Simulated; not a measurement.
# MgTi7N8: relaxing cell and atoms, part 3 of 3

Aim: for MgTi7N8, 3 runs in a chain (relaxing cell and atoms).

DFT PBE, scalar-relativistic, plane waves, PAW.

### Step 4. Relaxing cell and atoms

It takes the final geometry of step 2: the cell is strained.

input.yaml reads:

```yaml
crystal:
  lattice:
    - [8.5358665948, 0.0, 0.0]
    - [0.0, 8.5358665948, 0.0]
    - [0.0, 0.0, 4.2407273481]
  atoms:
    - { symbol: Ti, position: [0.0001040913, 0.0002239474, 0.0] }
    - { symbol: Ti, position: [0.0017196051, 0.2486121196, 0.5] }
    - { symbol: Ti, position: [0.2500730167, 7.30167e-05, 0.5] }
    - { symbol: Mg, position: [0.252183163, 0.247816837, 0.0] }
    - { symbol: Ti, position: [0.0001036719, 0.4998963281, 0.0] }
    - { symbol: Ti, position: [0.0015366681, 0.7515366681, 0.5] }
    - { symbol: Ti, position: [0.2513878804, 0.4982803949, 0.5] }
    - { symbol: Ti, position: [0.2502239474, 0.7501040913, 0.0] }
    - { symbol: Mg, position: [0.497816837, 0.002183163, 0.0] }
    - { symbol: Ti, position: [0.4999269833, 0.2499269833, 0.5] }
    - { symbol: Ti, position: [0.7482803949, 0.0013878804, 0.5] }
    - { symbol: Ti, position: [0.7498959087, 0.2497760526, 0.0] }
    - { symbol: Ti, position: [0.4997760526, 0.4998959087, 0.0] }
    - { symbol: Ti, position: [0.4986121196, 0.7517196051, 0.5] }
    - { symbol: Ti, position: [0.7484633319, 0.4984633319, 0.5] }
    - { symbol: Ti, position: [0.7498963281, 0.7501036719, 0.0] }
    - { symbol: "N", position: [0.2461963355, -0.0038036645, 0.0] }
    - { symbol: "N", position: [0.250098011, 0.249901989, 0.5] }
    - { symbol: "N", position: [0.499901989, 9.8011e-05, 0.5] }
    - { symbol: "N", position: [0.5038036645, 0.2538036645, 0.0] }
    - { symbol: "N", position: [0.2506206806, 0.5009614414, 0.0] }
    - { symbol: "N", position: [0.2495510403, 0.7494140022, 0.5] }
    - { symbol: "N", position: [0.5004489597, 0.5005859978, 0.5] }
    - { symbol: "N", position: [0.4993793194, 0.7490385586, 0.0] }
    - { symbol: "N", position: [0.7509614414, 0.0006206806, 0.0] }
    - { symbol: "N", position: [0.7505859978, 0.2504489597, 0.5] }
    - { symbol: "N", position: [-0.0005859978, -0.0004489597, 0.5] }
    - { symbol: "N", position: [-0.0009614414, 0.2493793194, 0.0] }
    - { symbol: "N", position: [0.749444673, 0.499444673, 0.0] }
    - { symbol: "N", position: [0.7504500431, 0.7495499569, 0.5] }
    - { symbol: "N", position: [-0.0004500431, 0.5004500431, 0.5] }
    - { symbol: "N", position: [0.000555327, 0.750555327, 0.0] }
scf:
  occupations: { method: methfessel_paxton, width: 0.1 }
output:
  forces: true
  stress: true
  eigenvalues: true
kpoints:
  mp_grid: { grid: [4, 4, 8] }
hamiltonian:
  xc: pbe
relax:
  f_tol: 0.01
  adjacent_minimum: "off"
  cell: { stress_tol: 0.05, fix: [a, b, angles] }
```

On the command line:

```console
$ dft run input.yaml --threads 4 --pin off --max-ram 14336MiB --backend cpu --events-out ev --progress --plain --runs-dir out
```

Standard output:

```text
Warning: RAYON_NUM_THREADS=4 ignored (pool sized by the plan → 4); use --threads N
Engine: dft, x86_64-unknown-linux-gnu
Pseudopotentials: kind: paw
Pseudopotential: Ti, paw, valence charge 12, recommended cutoff 420 eV (normal), Ti.paw
Pseudopotential: Mg, paw, valence charge 10, recommended cutoff 420 eV (normal), Mg.paw
Pseudopotential: N, paw, valence charge 5, recommended cutoff 420 eV (normal), N.paw
Functional definition: PBE
  parameter kappa = 0.804
  parameter beta = 0.06672455060314922
  exchange = pbe_x(kappa = kappa, mu = beta*pi^2/3)
  correlation = pbe_c(beta = beta)
Crystal: 32 atoms, lattice volume = 308.984 Å³
Basis set: ecut = 420 eV, 6007 PW (Γ), exchange–correlation on 120×120×60 points (8 copies of the dense FFT grid, shifted against one another)
Bands: 166, of which v1, the nominal top of the filled ones, is band 134 counted from 1 (133 counted from 0)
Symmetry: 8 space group operations
Space group: Cmmm (ITA 65), of the structure as read, at distance tolerance 6.8e-5 Å
k-points: 35 of 128
Non-local potential: Ti, projectors of the file, l = 0: 3, l = 1: 2, l = 2: 3, l = 3: 1
Non-local potential: Mg, projectors of the file, l = 0: 3, l = 1: 2, l = 2: 1
Non-local potential: N, projectors of the file, l = 0: 2, l = 1: 2, l = 2: 1
PAW form: soft (Blöchl's): semilocal exchange-correlation on the pseudo side does not see the compensation charge
PAW one-centre angular grid: Ti, 590 points (default); XC on 64 Gauss nodes
PAW one-centre angular grid: Mg, 110 points (default); XC on 64 Gauss nodes
PAW one-centre angular grid: N, 110 points (default); XC on 64 Gauss nodes
Initial density: superposition of atomic densities (neutral atoms: chi_scale 0, normalization atom), corrected by the library's trained network
Initial wavefunctions: pseudopotential atomic-orbital guess
Functional: x = pbe(κ = 0.804, μ = 0.2195149727645171), c = pbe(β = 0.06672455060314922)
SCF iter   1: F=—  HF=-45038.986172 eV  |F-HF|=—  |Δ(HF+E_count)|=         —  Δρ=4.78e-3  dr2=1.25e-1  ethr=1.77e-3  ⟨swp⟩=4.0  Hψ=20487  notcnv=0
preconditioner: auto → Kerker (q_TF=auto, 2.664 Å⁻¹)  [metal: Δε(μ)=0.002 eV  Ē_g=8.297 eV  σ=0.100 eV  W_gap=0.01  n_scr=102 (ndim 8)  ℏωp=25.0 eV  f_vac=0.000  D(μ)=11.42/eV (n_scr^D=86)]
SCF iter   2: F=—  HF=-45038.973203 eV  |F-HF|=—  |Δ(HF+E_count)|=   1.30e-2  S|Δr|=    0.00e0  Δρ=2.35e-3  dr2=3.70e-2  ethr=4.67e-5  ⟨swp⟩=1.1  Hψ=6695  notcnv=0  defer=1
SCF iter   3: F=—  HF=-45038.969639 eV  |F-HF|=—  |Δ(HF+E_count)|=   3.56e-3  S|Δr|=    0.00e0  Δρ=4.13e-4  dr2=1.79e-3  ethr=1.38e-5  ⟨swp⟩=2.0  Hψ=6685  notcnv=0  defer=1
SCF iter   4: F=—  HF=-45038.969338 eV  |F-HF|=—  |Δ(HF+E_count)|=   3.02e-4  S|Δr|=    0.00e0  Δρ=1.42e-4  dr2=1.82e-4  ethr=6.68e-7  ⟨swp⟩=2.0  Hψ=7409  notcnv=0  defer=1
SCF iter   5: F=—  HF=-45038.969295 eV  |F-HF|=—  |Δ(HF+E_count)|=   4.25e-5  S|Δr|=    0.00e0  Δρ=5.03e-5  dr2=3.41e-5  ethr=6.80e-8  ⟨swp⟩=2.0  Hψ=7990  notcnv=0  defer=1
SCF iter   6: F=—  HF=-45038.965435 eV  |F-HF|=—  |Δ(HF+E_count)|=   3.86e-3  S|Δr|=    0.00e0  Δρ=2.72e-5  dr2=4.55e-6  ethr=1.27e-8  ⟨swp⟩=2.0  Hψ=10373  notcnv=0  defer=1
SCF iter   7: F=—  HF=-45038.965435 eV  |F-HF|=—  |Δ(HF+E_count)|=   3.95e-7  S|Δr|=    0.00e0  Δρ=1.15e-5  dr2=8.19e-7  ethr=1.70e-9  ⟨swp⟩=2.0  Hψ=9775  notcnv=0  defer=1
SCF iter   8: F=—  HF=-45038.965435 eV  |F-HF|=—  |Δ(HF+E_count)|=   1.19e-7  S|Δr|=    0.00e0  Δρ=3.64e-6  dr2=1.33e-7  ethr=3.06e-10  ⟨swp⟩=2.0  Hψ=9190  notcnv=0  defer=1
SCF iter   9: F=-45038.965435 eV  HF=-45038.965435 eV  |F-HF|=1.46e-8  |Δ(HF+E_count)|=   1.15e-8  S|Δr|=    0.00e0  Δρ=1.47e-6  dr2=1.85e-8  ethr=3.73e-11  ⟨swp⟩=9.3  Hψ=21092  notcnv=0
SCF 1 converged in 9 iterations: F = -45038.965435 eV  dr2 = 1.85e-8
relax step   1: F+E_penalty+E_count = -45038.96543471 eV  Δ(F+E_penalty+E_count) = +0.000e0 eV  max|allowed force component| = 2.739e-2 eV/Å  Δτ_max = 0.0000 Å  P = -1.436 GPa  Ω = 308.984 Å³  fix = [a, b, alpha, beta, gamma]  reactions: a -1.910, b -1.910 GPa; gamma +0.026 GPa/rad  (9 SCF iters, dr2 threshold 1.00e-7 eV, accepted)
[... 10 lines left out ...]
relax step   2: F+E_penalty+E_count = -45038.96638709 eV  Δ(F+E_penalty+E_count) = -9.524e-4 eV  max|allowed force component| = 1.098e-2 eV/Å  Δτ_max = 0.0013 Å  P = -1.290 GPa  Ω = 308.830 Å³  energy of the carried Pulay correction = +4.628e-4 eV  fix = [a, b, alpha, beta, gamma]  reactions: a -1.836, b -1.836 GPa; gamma +0.026 GPa/rad  (4 SCF iters, dr2 threshold 5.93e-7 eV, accepted)
[... 10 lines left out ...]
relax step   3: F+E_penalty+E_count = -45038.96682096 eV  Δ(F+E_penalty+E_count) = -4.339e-4 eV  max|allowed force component| = 2.539e-3 eV/Å  Δτ_max = 0.0009 Å  P = -1.187 GPa  Ω = 308.722 Å³  energy of the carried Pulay correction = +7.876e-4 eV  fix = [a, b, alpha, beta, gamma]  reactions: a -1.784, b -1.784 GPa; gamma +0.027 GPa/rad  (6 SCF iters, dr2 threshold 9.71e-8 eV, accepted)
[... 11 lines left out ...]
relax step   4: F+E_penalty+E_count = -45038.96627486 eV  Δ(F+E_penalty+E_count) = +5.461e-4 eV  max|allowed force component| = 2.523e-3 eV/Å  Δτ_max = 0.0000 Å  P = -1.191 GPa  Ω = 308.722 Å³  fix = [a, b, alpha, beta, gamma]  reactions: a -1.786, b -1.786 GPa; gamma +0.027 GPa/rad  stress off target by 1.01e-4 GPa on what of the cell is left free  SCF on the basis re-selected at this cell (its energy is not comparable with the rows above)  (7 SCF iters)
basis re-selected at this cell: Δ(F+E_penalty+E_count) = +5.461e-4 eV, ΔP = -0.004 GPa vs the last step (what re-selecting the basis moved, of the pressure what is left beyond the Pulay correction that the steps carried, after the strain that the cell walked since its last selection, with what the two solves' SCF thresholds leave and, on support functions, any second-order correction that the steps lacked; it is no measure of the basis error at this ecutwfc). This SCF's stress stands 1.01e-4 GPa from its target on what of the cell is left free (relax.cell.stress_tol is 5.00e-2 GPa) and its largest allowed force component is 2.52e-3 eV/Å (relax.f_tol is 1.00e-2 eV/Å): within both
SCF converged after 7 iterations
Stability not checked: this state was not tested for a lower state beside it, because cold or Methfessel-Paxton smearing, or corrected tetrahedra, fill the levels in a way that the test cannot read (fill_not_monotonic; see scf.lower_state_search)
Free energy (F): -45038.966275 eV
Harris-Foulkes:  -45038.966275 eV  (|F-HF|=8.73e-11)
Internal energy: -45038.964747 eV  (E = F + TS)
E sigma→0 (E₀):  -45038.965893 eV
Entropy (-TS):   -0.001527 eV (-0.048 meV/atom)
Fermi energy:    16.094300 eV
--- Per-component energies (eV) ---
  E_band       = -1943.658396
  E_kinetic    = 6097.338405
  E_local      = -14218.426125  (includes V_loc(G=0)·N_el)
  E_nonlocal   = 993.432575
  E_hartree    = 5479.164691
  E_xc         = -2417.168677
  E_vxc        = -3050.121906  (∫ρ·V_xc dr)
  E_paw        = -17269.113720  (= ΣΔE_a)
  E_vpaw       = -2724.213098  (= ΣTr[D̂ρ^β])
  E_aug_tail   = 0.002757  (compensation charges beyond the density's cutoff)
  E_ewald      = -23704.194654
  E_smearing   = -0.001527  (= −TS)
  E_closure    = -0.000000  (closes the sum)
  Σ components = -45038.966275   (vs F -45038.966275, Δ=0.00e0)
--- Forces (eV/Å), atoms counted from 1 ---
  atom   1  Ti    -0.00125948    -0.00252297     0.00000000
  atom   2  Ti     0.00085625    -0.00126202    -0.00000000
  atom   3  Ti     0.00007667     0.00007667    -0.00000000
  atom   4  Mg    -0.00094917     0.00094917     0.00000000
  atom   5  Ti    -0.00126668     0.00126668     0.00000000
  atom   6  Ti     0.00153942     0.00153942    -0.00000000
  atom   7  Ti     0.00126202    -0.00085625    -0.00000000
  atom   8  Ti    -0.00252297    -0.00125948     0.00000000
  atom   9  Mg     0.00094917    -0.00094917    -0.00000000
  atom  10  Ti    -0.00007667    -0.00007667     0.00000000
  atom  11  Ti    -0.00085625     0.00126202     0.00000000
  atom  12  Ti     0.00125948     0.00252297    -0.00000000
  atom  13  Ti     0.00252297     0.00125948    -0.00000000
  atom  14  Ti    -0.00126202     0.00085625     0.00000000
  atom  15  Ti    -0.00153942    -0.00153942     0.00000000
  atom  16  Ti     0.00126668    -0.00126668    -0.00000000
  atom  17  N      0.00086444     0.00086444    -0.00000000
  atom  18  N     -0.00007693     0.00007693     0.00000000
  atom  19  N      0.00007693    -0.00007693    -0.00000000
  atom  20  N     -0.00086444    -0.00086444     0.00000000
  atom  21  N     -0.00027911    -0.00000271     0.00000000
  atom  22  N      0.00018626    -0.00037448     0.00000000
  atom  23  N     -0.00018626     0.00037448    -0.00000000
  atom  24  N      0.00027911     0.00000271    -0.00000000
  atom  25  N     -0.00000271    -0.00027911     0.00000000
  atom  26  N      0.00037448    -0.00018626    -0.00000000
  atom  27  N     -0.00037448     0.00018626     0.00000000
  atom  28  N      0.00000271     0.00027911    -0.00000000
  atom  29  N     -0.00005887    -0.00005887     0.00000000
  atom  30  N     -0.00058126     0.00058126    -0.00000000
  atom  31  N      0.00058126    -0.00058126     0.00000000
  atom  32  N      0.00005887     0.00005887    -0.00000000
  max |Σ_I F_I| component: 6.94e-18 eV/Å
--- Stress (GPa, compression-positive) ---
       -1.786215      -0.027127      -0.000000
       -0.027127      -1.786215      -0.000000
       -0.000000      -0.000000       0.000101
  P = ⅓ Tr σ = -1.1908 GPa (-11.908 kbar)
--- Band table (eV; the first three rows and the last of 35) ---
  k-point 0: bands = ["-58.9253", "-58.9237", "-41.8120", "-41.7794", "-41.7458", "-41.7330", "-41.7329", "-41.7159", "-41.7154", "-41.6953", "-41.6914", "-41.6906", "-41.6664", "-41.6587", "-41.6583", "-41.6571", "-25.7076", "-25.6966", "-25.6932", "-25.6849", "-25.6789", "-25.6765", "-18.2914", "-18.2832", "-18.2751", "-18.2362", "-18.2362", "-18.1720", "-18.1614", "-18.1596", "-18.1332", "-18.1319", "-18.1229", "-18.1121", "-18.1105", "-18.0973", "-18.0923", "-18.0568", "-18.0485", "-18.0465", "-18.0351", "-18.0343", "-18.0321", "-17.9961", "-17.9950", "-17.9929", "-17.9835", "-17.9809", "-17.9769", "-17.9557", "-17.9337", "-17.9295", "-17.9187", "-17.9119", "-17.8953", "-17.8802", "-17.8734", "-17.8593", "-17.8587", "-17.8568", "-17.8368", "-17.8208", "-17.8184", "-17.7885", "-0.8237", "0.1449", "0.2106", "0.3161", "0.3490", "0.5527", "0.6003", "0.7050", "0.9651", "0.9989", "1.0837", "1.1084", "1.2036", "1.3346", "1.6047", "1.6579", "9.3349", "9.3414", "9.5516", "9.5681", "10.1744", "10.1896", "10.2388", "10.2805", "10.3499", "10.3545", "10.3565", "10.6462", "10.6679", "10.7213", "10.7253", "10.8081", "10.8095", "10.8797", "10.8964", "10.9179", "10.9273", "10.9460", "11.0079", "11.0844", "11.0846", "11.0884", "11.1510", "11.5013", "11.5569", "12.0240", "12.1701", "12.8770", "12.9151", "12.9368", "12.9464", "12.9603", "13.0144", "13.0230", "13.0263", "13.0694", "13.1209", "13.1738", "13.1988", "13.2424", "13.3398", "13.4130", "13.5010", "13.6667", "14.3139", "14.3163", "14.3260", "14.4572", "14.4857", "14.6819", "14.9719", "15.8144", "15.9077", "16.0167", "16.8140", "16.8584", "16.9677", "16.9988", "16.9989", "17.0269", "17.0587", "17.0674", "17.1689", "17.1951", "17.2261", "17.2836", "17.3149", "17.3471", "17.3628", "17.5776", "17.5811", "17.6780", "17.7400", "17.8046", "17.8067", "17.8092", "17.8154", "17.8342", "17.9168", "17.9543", "17.9795", "18.0074"]
[... 3 lines left out ...]
--- Relaxed structure (3 steps of the walk, 3 accepted, 1 SCFs on fresh bases) ---
  F+E_penalty+E_count = -45038.96627486 eV   max|allowed force component| = 2.523e-3 eV/Å   (the final SCF, on the basis selected at the relaxed cell)
  cell:  # Å, volume = 308.7219 Å³
    - [8.5358665948, 9.756952018048106e-113, -2.5003416026430648e-112]
    - [9.756952018048106e-113, 8.5358665948, -1.916251126440502e-129]
    - [-1.2422015850599256e-112, -9.520179899102641e-130, 4.237134377158466]
  atoms:
    - { symbol: Ti, position: [8.636700576349252e-5, 0.0001446662783634506, 3.0086385274312725e-35] }
    - { symbol: Ti, position: [0.0017221737696891636, 0.2485829660734678, 0.49999999999999994] }
    - { symbol: Ti, position: [0.25002558883277703, 2.5588832777032805e-5, 0.49999999999999994] }
    - { symbol: Mg, position: [0.25216039274126634, 0.24783960725873366, -3.413338384631351e-35] }
    - { symbol: Ti, position: [5.030122980797915e-5, 0.499949698770192, 6.491829216182089e-36] }
    - { symbol: Ti, position: [0.0015860705582781663, 0.7515860705582781, 0.49999999999999994] }
    - { symbol: Ti, position: [0.25141703392653214, 0.4982778262303108, 0.49999999999999994] }
    - { symbol: Ti, position: [0.25014466627836346, 0.7500863670057635, 1.3410533624205355e-35] }
    - { symbol: Mg, position: [0.4978396072587337, 0.0021603927412663457, -1.0006619756796473e-35] }
    - { symbol: Ti, position: [0.49997441116722297, 0.24997441116722297, 0.49999999999999994] }
    - { symbol: Ti, position: [0.7482778262303109, 0.0014170339265321946, 0.49999999999999994] }
    - { symbol: Ti, position: [0.7499136329942365, 0.2498553337216365, 4.5403997677652697e-36] }
    - { symbol: Ti, position: [0.4998553337216366, 0.4999136329942366, 3.121178350734856e-36] }
    - { symbol: Ti, position: [0.49858296607346775, 0.7517221737696892, 0.49999999999999994] }
    - { symbol: Ti, position: [0.748413929441722, 0.4984139294417219, 0.49999999999999994] }
    - { symbol: Ti, position: [0.7499496987701919, 0.7500503012298081, 5.959621184795684e-36] }
    - { symbol: N, position: [0.24600923091062593, -0.003990769089374073, 2.0151835355099822e-35] }
    - { symbol: N, position: [0.2500882944091985, 0.2499117055908015, 0.49999999999999994] }
    - { symbol: N, position: [0.49991170559080156, 8.829440919845166e-5, 0.49999999999999994] }
    - { symbol: N, position: [0.5039907690893741, 0.25399076908937407, 2.1571056772130237e-35] }
    - { symbol: N, position: [0.25059811853750275, 0.5011564874245895, -7.168176922735646e-36] }
    - { symbol: N, position: [0.249524620699694, 0.7493801197055627, 0.49999999999999994] }
    - { symbol: N, position: [0.5004753793003061, 0.5006198802944373, 0.49999999999999994] }
    - { symbol: N, position: [0.4994018814624974, 0.7488435125754106, 1.3471515794468383e-36] }
    - { symbol: N, position: [0.7511564874245894, 0.000598118537502698, 3.5053660233919167e-35] }
    - { symbol: N, position: [0.7506198802944374, 0.25047537930030594, 0.49999999999999994] }
    - { symbol: N, position: [-0.0006198802944372146, -0.00047537930030599514, 0.49999999999999994] }
    - { symbol: N, position: [-0.001156487424589429, 0.24940188146249728, 9.923462251892348e-37] }
    - { symbol: N, position: [0.7494616070494182, 0.4994616070494182, 1.6248976458266184e-35] }
    - { symbol: N, position: [0.7504698586342181, 0.7495301413657819, 0.49999999999999994] }
    - { symbol: N, position: [-0.0004698586342180832, 0.500469858634218, 0.49999999999999994] }
    - { symbol: N, position: [0.000538392950581759, 0.7505383929505819, 1.589417110400858e-35] }
```

It took 2 min on 4 threads of Intel Xeon Platinum 8488C (Sapphire Rapids), shared host; peak memory 2.3 GiB.

The steps of the relaxation:

```csv
step,E - E(step 1) (eV/cell),largest force component (eV/Å),pressure (GPa),volume (Å³)
1,0.0000,0.0274,-1.44,308.98
2,-0.0010,0.0110,-1.29,308.83
3,-0.0014,0.0025,-1.19,308.72
4,-0.0008,0.0025,-1.19,308.72
```

Step 1 is the start. Step 4 repeats the geometry before it on a plane-wave basis chosen anew for that cell, so its energy need not be comparable with the rows above.

|  | before | after | change |
| --- | --- | --- | --- |
| a (Å) | 8.536 | 8.536 | 0.0 % |
| b (Å) | 8.536 | 8.536 | 0.0 % |
| c (Å) | 4.241 | 4.237 | -0.1 % |
| volume (Å³/atom) | 9.66 | 9.65 | -0.1 % |
| shortest distance (Å) | 2.101 | 2.099 | -0.1 % |
| space group (0.01 Å) | Cmmm | Cmmm | same |

The run keeps the 8 symmetry operations of the start, so it could not have lowered the symmetry.

### Step 5. Summary of results

What follows sums up all 3 parts.

```
step  volume (Å³/atom)  pressure (GPa)  energy above the lowest (meV/atom)  gap on the mesh (eV)     time
   2              9.60             0.0                                 0.0                  0.00  4.9 min
   3              9.48             3.4                                 2.3                  0.00  2.1 min
   4              9.65            -1.2                                 0.2                  0.00    2 min
```

```
                           quantity                                                                        value
relaxed cell, step 2 (conventional)  a = 12.023 Å, b = 12.023 Å, c = 4.251 Å, α = 90.00°, β = 90.00°, γ = 90.00°
```

**Reading.** The values hold for the settings typed; their convergence was not tested in this session.
